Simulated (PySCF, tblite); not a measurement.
# C₇H₇BO: geometry, infrared bands and NMR shifts

Wanted: the infrared bands and NMR shifts of C₇H₇BO (`B1OCc2ccccc21`), by calculation.

Programs: tblite 0.8.0 and PySCF 2.14.0, with density-fitted response routines of our own. Each step states its level of theory. These are calculated values for one molecule in the gas phase, unless marked as measured. Atoms count from 0, in the outputs and in this text.

## Step 1: The molecule as given

16 atoms, charge 0, multiplicity 1; geometry from: force field or distance geometry start.

Bonds of the start (Å): B0–O1 1.46, O1–C2 1.39, C2–C3 1.46, C3–C4 1.40, C4–C5 1.38, C5–C6 1.39, C6–C7 1.38, C7–C8 1.39, C8–B0 1.54, C8–C3 1.38, B0–H9 1.19, C2–H10 1.11, C2–H11 1.12, C4–H12 1.10, C5–H13 1.09, C6–H14 1.09, C7–H15 1.09.

## Step 2: Relaxing the molecule with GFN2-xTB

Job settings and geometry (Å):

```
{"job": {"kind": "relax", "xc": "GFN2-xTB", "basis": "xTB"}, "charge": 0, "multiplicity": 1}
B     -1.637300     1.460900    -0.033300
O     -2.552600     0.398200    -0.449100
C     -1.915200    -0.808500    -0.185400
C     -0.477800    -0.551600    -0.072100
C      0.642800    -1.393400    -0.020000
C      1.916000    -0.881100     0.097900
C      2.107800     0.488600     0.192300
C      1.026600     1.344900     0.168200
C     -0.244400     0.807300     0.036500
H     -1.833800     2.629600    -0.019800
H     -2.379800    -1.224200     0.731500
H     -2.126700    -1.517100    -1.030400
H      0.491000    -2.478300    -0.093500
H      2.732300    -1.596400     0.117000
H      3.110600     0.903800     0.299400
H      1.132900     2.426200     0.249600
```

Started as:

```bash
$ OMP_NUM_THREADS=1 python probes_run.py task.json out
```

This one command runs all jobs of the session in turn.

What it wrote:

```text
step      E/eV     max force
  0    -649.52418    3.298
  1    -649.78585    1.467
  2    -649.85340    0.936
  3    -649.88881    0.653
  4    -649.93162    0.583
  5    -649.94632    0.456
  6    -649.96599    0.456
  7    -649.98259    0.525
  8    -649.99875    0.411
  9    -650.00782    0.200
 10    -650.01355    0.230
 11    -650.01821    0.217
 12    -650.02317    0.171
 13    -650.02727    0.124
 14    -650.02987    0.119
 15    -650.03147    0.132
 16    -650.03278    0.119
 17    -650.03400    0.092
 18    -650.03484    0.071
 19    -650.03529    0.060
 20    -650.03558    0.043
 21    -650.03588    0.042
 22    -650.03616    0.040
 23    -650.03638    0.037
 24    -650.03657    0.037
 25    -650.03677    0.042
 26    -650.03700    0.045
 27    -650.03722    0.033
 28    -650.03741    0.031
 29    -650.03763    0.032
 30    -650.03792    0.043
 31    -650.03824    0.053
 32    -650.03848    0.040
 33    -650.03860    0.026
 34    -650.03870    0.023
 35    -650.03880    0.027
 36    -650.03889    0.025
 37    -650.03895    0.017
 38    -650.03900    0.016
 39    -650.03905    0.021
 40    -650.03910    0.019
 41    -650.03914    0.014
 42    -650.03917    0.012
 43    -650.03921    0.017
 44    -650.03924    0.016
 45    -650.03926    0.011
 46    -650.03927    0.011
 47    -650.03928    0.009
```

Relaxation path: (not every step is listed)

```tsv
step	energy from step 0 (eV)	largest force (eV/Å)
0	0.0000	3.2976
1	-0.2617	1.4672
2	-0.3292	0.9361
3	-0.3646	0.6534
4	-0.4074	0.5830
5	-0.4221	0.4562
6	-0.4418	0.4561
7	-0.4584	0.5248
8	-0.4746	0.4109
11	-0.4940	0.2170
14	-0.5057	0.1187
17	-0.5098	0.0922
20	-0.5114	0.0430
23	-0.5122	0.0371
26	-0.5128	0.0449
29	-0.5135	0.0324
32	-0.5143	0.0404
35	-0.5146	0.0269
38	-0.5148	0.0160
41	-0.5150	0.0144
42	-0.5150	0.0124
43	-0.5150	0.0170
44	-0.5151	0.0163
45	-0.5151	0.0110
46	-0.5151	0.0112
47	-0.5151	0.0091
```

Distances of close pairs at the start and the end, largest changes first:

```tsv
bond	before (Å)	after (Å)	change (Å)
B0–O1	1.463	1.345	-0.118
C2–C3	1.465	1.499	+0.034
C2–H11	1.123	1.096	-0.027
O1–C2	1.390	1.415	+0.025
B0–C8	1.540	1.563	+0.023
C3–C4	1.403	1.381	-0.021
B0–H9	1.185	1.166	-0.020
C3–C8	1.383	1.402	+0.019
```

The next job starts from the end point, and lists it.

## Step 3: Vibrational analysis with GFN2-xTB

Job settings and geometry (Å):

```
{"job": {"kind": "ir", "xc": "GFN2-xTB", "basis": "xTB"}, "charge": 0, "multiplicity": 1}
B     -1.674288     1.470780    -0.091164
O     -2.546423     0.452364    -0.199539
C     -1.897903    -0.805503    -0.189251
C     -0.432384    -0.519012    -0.058696
C      0.620601    -1.411180    -0.002597
C      1.903867    -0.903868     0.128426
C      2.120823     0.465785     0.197400
C      1.059920     1.353077     0.136646
C     -0.235369     0.867411     0.008043
H     -2.063329     2.569457    -0.083947
H     -2.283844    -1.393761     0.651514
H     -2.139418    -1.334452    -1.118410
H      0.451009    -2.477183    -0.057161
H      2.744304    -1.581279     0.177852
H      3.129916     0.838557     0.299527
H      1.234921     2.417751     0.189945
```

What it wrote:

```text
mode    cm-1     km/mol
  1     163.2      1.71
  2     193.4      1.15
  3     345.7      7.44
  4     363.0      0.05
  5     395.3      4.66
  6     478.2      0.02
  7     505.8      0.02
  8     571.6      2.50
  9     664.3      1.91
 10     683.1      4.48
 11     740.0     79.05
 12     783.7     10.92
 13     805.4     11.38
 14     833.6      0.37
 15     885.0      0.01
 16     914.4      0.35
 17     922.6      0.19
 18     930.3      0.12
 19     958.8      2.66
 20    1046.3     52.46
 21    1077.9      1.40
 22    1087.9     56.49
 23    1145.4      2.16
 24    1166.7     24.04
 25    1174.5     26.78
 26    1191.9     39.51
 27    1235.8     12.31
 28    1259.6     41.96
 29    1282.8     69.59
 30    1335.2      9.65
 31    1432.7     14.42
 32    1439.1      5.15
 33    1451.8      7.98
 34    1580.2      4.53
 35    1605.1     15.44
 36    2686.7    163.43
 37    2904.3     28.12
 38    2929.5     28.25
 39    3067.3      8.56
 40    3072.0     18.06
 41    3080.2     90.60
 42    3088.0     55.83
```

Which atoms move in the most intense modes:

```tsv
cm⁻¹	km/mol	atoms
740	79.0	H9 28 %, B0 16 %, H14 12 %, H13 11 %
1046	52.5	O1 28 %, C2 20 %, H9 20 %, C8 10 %
1088	56.5	C8 14 %, C4 13 %, B0 12 %
1260	42.0	H12 20 %, H15 16 %, H13 14 %
1283	69.6	H10 22 %, H11 22 %, O1 16 %, C2 14 %
2687	163.4	H9 91 %
3080	90.6	H15 45 %, H13 33 %, H12 13 %
3088	55.8	H14 34 %, H13 29 %, H15 24 %
```

## Step 4: Shielding tensors: PBE0/pcSseg-1

Settings changed since step 3:

```diff
@@ -1,2 +1,2 @@
-{"job": {"kind": "ir", "xc": "GFN2-xTB", "basis": "xTB"}, "charge": 0, "multiplicity": 1}
+{"job": {"kind": "nmr", "xc": "PBE0", "basis": "pcSseg-1"}, "charge": 0, "multiplicity": 1}
 B     -1.674288     1.470780    -0.091164
```

Level: GIAO PBE0/pcSseg-1 NMR shielding, non-relativistic, gas phase.

What it wrote:

```text
coarse grid: 14120 points
cycle   1  E = -370.4592455240  dE =  1.717e+00  |g| = 5.921e-01  |ddm| = 3.994e+00
cycle   2  E = -370.3884912486  dE =  7.075e-02  |g| = 8.750e-01  |ddm| = 1.315e+00
cycle   3  E = -370.5311047999  dE = -1.426e-01  |g| = 1.148e-01  |ddm| = 7.585e-01
cycle   4  E = -370.5336843053  dE = -2.580e-03  |g| = 3.796e-02  |ddm| = 1.358e-01
cycle   5  E = -370.5340212136  dE = -3.369e-04  |g| = 8.186e-03  |ddm| = 5.166e-02
cycle   6  E = -370.5340353344  dE = -1.412e-05  |g| = 2.826e-03  |ddm| = 9.087e-03
cycle   7  E = -370.5340370978  dE = -1.763e-06  |g| = 9.074e-04  |ddm| = 3.010e-03
final grid: 138480 points
cycle   8  E = -370.5967432872  dE = -3.888e-05  |g| = 1.061e-02  |ddm| = 4.816e-02
cycle   9  E = -370.5967167516  dE =  2.654e-05  |g| = 1.608e-02  |ddm| = 2.217e-02
cycle  10  E = -370.5967671647  dE = -5.041e-05  |g| = 1.745e-03  |ddm| = 1.323e-02
cycle  11  E = -370.5967678265  dE = -6.619e-07  |g| = 1.992e-04  |ddm| = 1.712e-03
cycle  12  E = -370.5967678345  dE = -7.971e-09  |g| = 6.676e-05  |ddm| = 2.892e-04
cycle  13  E = -370.5967678356  dE = -1.071e-09  |g| = 2.263e-05  |ddm| = 9.522e-05
cycle  14  E = -370.5967678357  dE = -1.033e-10  |g| = 8.371e-06  |ddm| = 2.540e-05
converged SCF energy = -370.5967678357

GIAO shielding tensors (ppm)
atom      isotropic    diamagn.    paramagn.     s11        s22        s33       span
  0 B       56.804     198.607    -141.803     36.315     44.596     89.501     53.186
  1 O      122.868     389.791    -266.923    -75.080    140.098    303.585    378.664
  2 C      105.291     246.738    -141.447     66.069     97.904    151.901     85.832
  3 C       25.523     264.399    -238.876    -74.344     -6.660    157.574    231.919
  4 C       61.952     250.168    -188.216    -40.271     45.967    180.161    220.433
  5 C       50.358     254.662    -204.304    -59.907     32.955    178.026    237.933
  6 C       54.681     254.338    -199.657    -54.714     40.564    178.191    232.905
  7 C       48.228     252.509    -204.281    -59.411     26.176    177.919    237.330
  8 C       41.033     254.391    -213.358    -43.439     -9.383    175.919    219.358
  9 H       25.983      30.187      -4.204     23.821     26.725     27.403      3.582
 10 H       26.109      28.366      -2.257     20.982     26.765     30.579      9.597
 11 H       26.105      28.355      -2.250     20.983     26.762     30.569      9.586
 12 H       23.994      32.163      -8.169     19.992     24.162     27.828      7.836
 13 H       23.913      30.203      -6.290     20.449     24.340     26.951      6.501
 14 H       23.996      30.264      -6.268     20.456     24.649     26.882      6.426
 15 H       23.419      31.267      -7.848     19.709     23.735     26.813      7.104
```

Run time: 64 s. Hardware: 1 thread of Arm Neoverse N1, shared host; peak memory 0.84 GiB.

Shifts follow as δ = σ(reference) − σ, with reference shieldings (ppm) from runs at the same level and on the same kind of geometry: 1H TMS 31.72, 13C TMS 186.9, 17O H2O 336.1, 11B BF3·OEt2 100.1. The references are single molecules in the gas phase, so shifts against H2O, NH3, PH3, H3PO4 or CFCl3 are not on the usual liquid scales and can be off by tens of ppm. Atoms listed in one row are averaged.

```tsv
atoms	environment	σ (ppm)	δ (ppm)	δ scaled to CDCl3
C3	substituted aromatic carbon	25.5	161.4	155.6
C8	substituted aromatic carbon	41.0	145.9	140.5
C7	aromatic CH	48.2	138.7	133.5
C5	aromatic CH	50.4	136.6	131.4
C6	aromatic CH	54.7	132.2	127.2
C4	aromatic CH	62.0	125.0	120.1
C2	sp3 CH2 bonded to O, on an aromatic ring	105.3	81.6	77.8
H15	hydrogen on an aromatic CH	23.42	8.30	7.93
H13	hydrogen on an aromatic CH	23.91	7.80	7.46
H12	hydrogen on an aromatic CH	23.99	7.72	7.39
H14	hydrogen on an aromatic CH	24.00	7.72	7.38
H9	hydrogen on a boron bonded to C, O, in a 5-membered ring	25.98	5.73	–
H10, H11	hydrogen on an sp3 CH2 bonded to O, on an aromatic ring	26.11	5.61	5.39
B0	boron bonded to C, O, H, in a 5-membered ring	56.8	43.3	–
O1	oxygen bonded to C, B, in a 5-membered ring	122.9	213.2	–
```

The scaled column applies a straight-line fit of computed shieldings to shifts measured in CDCl3 (root-mean-square error 0.16 ppm for H, 1.9 ppm for C).

Charges from the same density, by scheme (e):

```tsv
atoms	Mulliken	IAO	Hirshfeld	ESP fit
B0	0.41	0.22	0.16	0.43
O1	-0.46	-0.36	-0.16	-0.40
C2	0.26	-0.06	0.01	0.01
C3	-0.40	0.01	0.00	0.28
C4	0.00	-0.17	-0.05	-0.40
C5	-0.09	-0.14	-0.04	-0.02
C6	-0.06	-0.16	-0.05	-0.23
C7	-0.09	-0.12	-0.04	-0.10
C8	-0.18	-0.16	-0.09	-0.23
```

Mayer bond orders: B0–O1 1.27, O1–C2 0.86, C2–C3 1.07, C3–C4 1.38, C4–C5 1.43, C5–C6 1.42, C6–C7 1.46, C7–C8 1.38, C8–B0 0.93, C8–C3 1.39.

Ring of atoms B0, O1, C2, C3, C8: NICS(0) -1.1, NICS(1) -3.7, NICS(1)zz -5.8 ppm (means of both faces).

Ring of atoms C3, C4, C5, C6, C7, C8: NICS(0) -8.3, NICS(1) -11.5, NICS(1)zz -29.3 ppm (means of both faces).

Orbitals, density, ELF and potential are computed afterwards from the orbital file.

Frontier orbitals at PBE0/pcSseg-1, with the share of their density that lies nearest to each atom:

```tsv
orbital	energy (eV)	lies on
HOMO	-7.39	C3, C6 about 25 % each; C4, C7 about 14 % each
LUMO	-1.14	B0 22 %; C5, C8 about 15 % each; C7 11 %
```

ELF in a plane through or near 14 of the atoms.

Ten even steps from ' ' (0.00) to '@' (1.00):
```
                                                        
                                                        
                                    ....                
                  ++@@@@##      ..##@@@@@@++            
                  @@@@@@@@--    ::@@@@@@@@@@--          
                  %%@@@@@@::    ::@@@@@@@@@@--          
        **%%@@==  --##****----++++--++@@##::            
      ==@@@@@@@@**##****==%%==##@@::##::::..            
      ==@@@@@@@@--::%%==%%++##..%%--==%%##**==::        
        ==**##**----++..::**%%%%--..**::::@@##++        
              --##**++..::++....**++**%%####++--        
        ..**%%@@--##**##++@@++--@@--@@--::              
        ##@@@@@@@@==%%--==####++**----**--              
        ##@@@@@@%%::==##%%##==    ::====::              
          ==%%**..  ++@@@@@@%%                          
                    **@@@@@@@@..                        
                    ::%%@@%%++                          
                                                        
                                                        
                                                        
```
The map spans 11.4 Å across and 10.2 Å up, centred on the molecule. Atoms in the plane (x, y in Å): B0 (1.8, 1.4), O1 (2.6, 0.3), C2 (1.9, -0.9), C3 (0.4, -0.5), C4 (-0.7, -1.4), C5 (-2.0, -0.8), C6 (-2.1, 0.6), C7 (-1.0, 1.4), C8 (0.3, 0.9), H9 (2.2, 2.4), H12 (-0.6, -2.4), H13 (-2.8, -1.4), H14 (-3.1, 1.0), H15 (-1.1, 2.5).

On the surface of density 0.002 e/bohr³ the electrostatic potential runs from -1.28 V near O1 to 1.04 V near H12.

## Step 5: Summary of results

| quantity | value |
| --- | --- |
| strongest single infrared mode (GFN2-xTB) | 2687 cm⁻¹, 163 km/mol |
| zero-point energy (GFN2-xTB) | 76.5 kcal/mol |
| 13C shifts against TMS (PBE0/pcSseg-1) | 161.4, 145.9, 138.7, 136.6, 132.2, 125.0, 81.6 ppm |
| 1H shifts against TMS (PBE0/pcSseg-1, means over atoms taken as alike) | 8.30, 7.80, 7.72, 7.72, 5.73, 5.61 ppm |
| 11B shifts against BF3·OEt2 (PBE0/pcSseg-1) | 43.3 ppm |
| 17O shifts against H2O (PBE0/pcSseg-1) | 213.2 ppm |
| surface potential, least and greatest | -1.28 V and 1.04 V |

**Reading.** Relaxing lowered the energy by 0.515 eV in 47 steps; the close pair that moved most is B0–O1, from 1.463 to 1.345 Å. All 42 modes are real, so the xTB geometry is a minimum. The strongest single mode, at 2687 cm⁻¹, moves mainly H9. Unscaled tight-binding wavenumbers are off by several per cent, some by more. Its intensities can rank the bands wrongly. At PBE0/pcSseg-1: Shielding is most anisotropic at O1 (span 379 ppm, paramagnetic term -267 ppm). NICS(1)zz of -29 ppm above the planar ring from C3 marks a diatropic (aromatic) ring current. By nearest atom (PBE0/pcSseg-1), the HOMO sits on C3, C6 about 25 % each; C4, C7 about 14 % each and the LUMO on B0 22 %; C5, C8 about 15 % each.
